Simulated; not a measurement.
# Lu2Te3: the cost of one run

Program: an electronic-structure code. Level of theory: DFT PBE, scalar-relativistic, plane waves, PAW. These are calculated values, not measurements.

**1. Starting point**

Symmetry: I4mm, No. 107, tetragonal system. Conventional cell: a = 5.974 Å, b = 5.974 Å, c = 8.715 Å, α = 90.00°, β = 90.00°, γ = 90.00°. Lu (site symmetry 4mm) is surrounded by 1 Lu at 3.06 Å and 5 Te at 3.32 to 3.41 Å. Lu (site symmetry 4mm) is surrounded by 5 Te at 2.34 to 3.01 Å. Te (site symmetry 2mm) has 4 Lu at 3.01 to 3.41 Å and 2 Te at 3.43 Å as nearest neighbours. Te (site symmetry 4mm) is surrounded by 2 Lu at 2.34 to 3.32 Å.

Coordinates:

```cif
data_structure
_symmetry_space_group_name_H-M 'I4mm'
_symmetry_Int_Tables_number 107
_cell_length_a 5.9737
_cell_length_b 5.9737
_cell_length_c 8.7152
_cell_angle_alpha 90.000
_cell_angle_beta 90.000
_cell_angle_gamma 90.000
_cell_volume 311.01
loop_
_atom_site_label
_atom_site_type_symbol
_atom_site_symmetry_multiplicity
_atom_site_Wyckoff_symbol
_atom_site_fract_x
_atom_site_fract_y
_atom_site_fract_z
_atom_site_occupancy
Lu1 Lu 2 a 0.50000 0.50000 0.13079 1
Lu2 Lu 2 a 0.50000 0.50000 0.48204 1
Te1 Te 4 b 0.00000 0.50000 0.44258 1
Te2 Te 2 a 0.00000 0.00000 0.25013 1
```

A structure generator made this guess: random cell by space group and Wyckoff sites (I4mm, No. 107). Lengths come from tabulated atomic sizes and are only a guess.

**2. Probe: one point on a coarse mesh**

File input.yaml:

```yaml
crystal:
  lattice:
    - [-2.98687392, 2.98687392, 4.35758939]
    - [2.98687392, -2.98687392, 4.35758939]
    - [2.98687392, 2.98687392, -4.35758939]
  atoms:
    - { symbol: Lu, position: [0.63079424, 0.63079424, 0.0] }
    - { symbol: Lu, position: [0.98204224, 0.98204224, 0.0] }
    - { symbol: Te, position: [0.94257603, 0.44257603, 0.5] }
    - { symbol: Te, position: [0.44257603, 0.94257603, 0.5] }
    - { symbol: Te, position: [0.25013462, 0.25013462, 0.0] }
basis:
  ecutwfc: 420
kpoints:
  mp_grid: { grid: [4, 4, 4] }
hamiltonian:
  xc: pbe
scf:
  occupations: { method: gaussian, width: 0.1 }
  lower_state_search: "off"
output:
  forces: true
  stress: true
  eigenvalues: true
```

Command:

```
$ dft run input.yaml --threads 1 --pin off --max-ram 2560MiB --backend cpu --events-out ev --progress --plain --runs-dir out
```

Q: Estimate wall time and peak memory on 1 thread of Intel Xeon 6975P-C (Granite Rapids), shared host.

About 6.8 s, with a peak of 0.46 GiB.
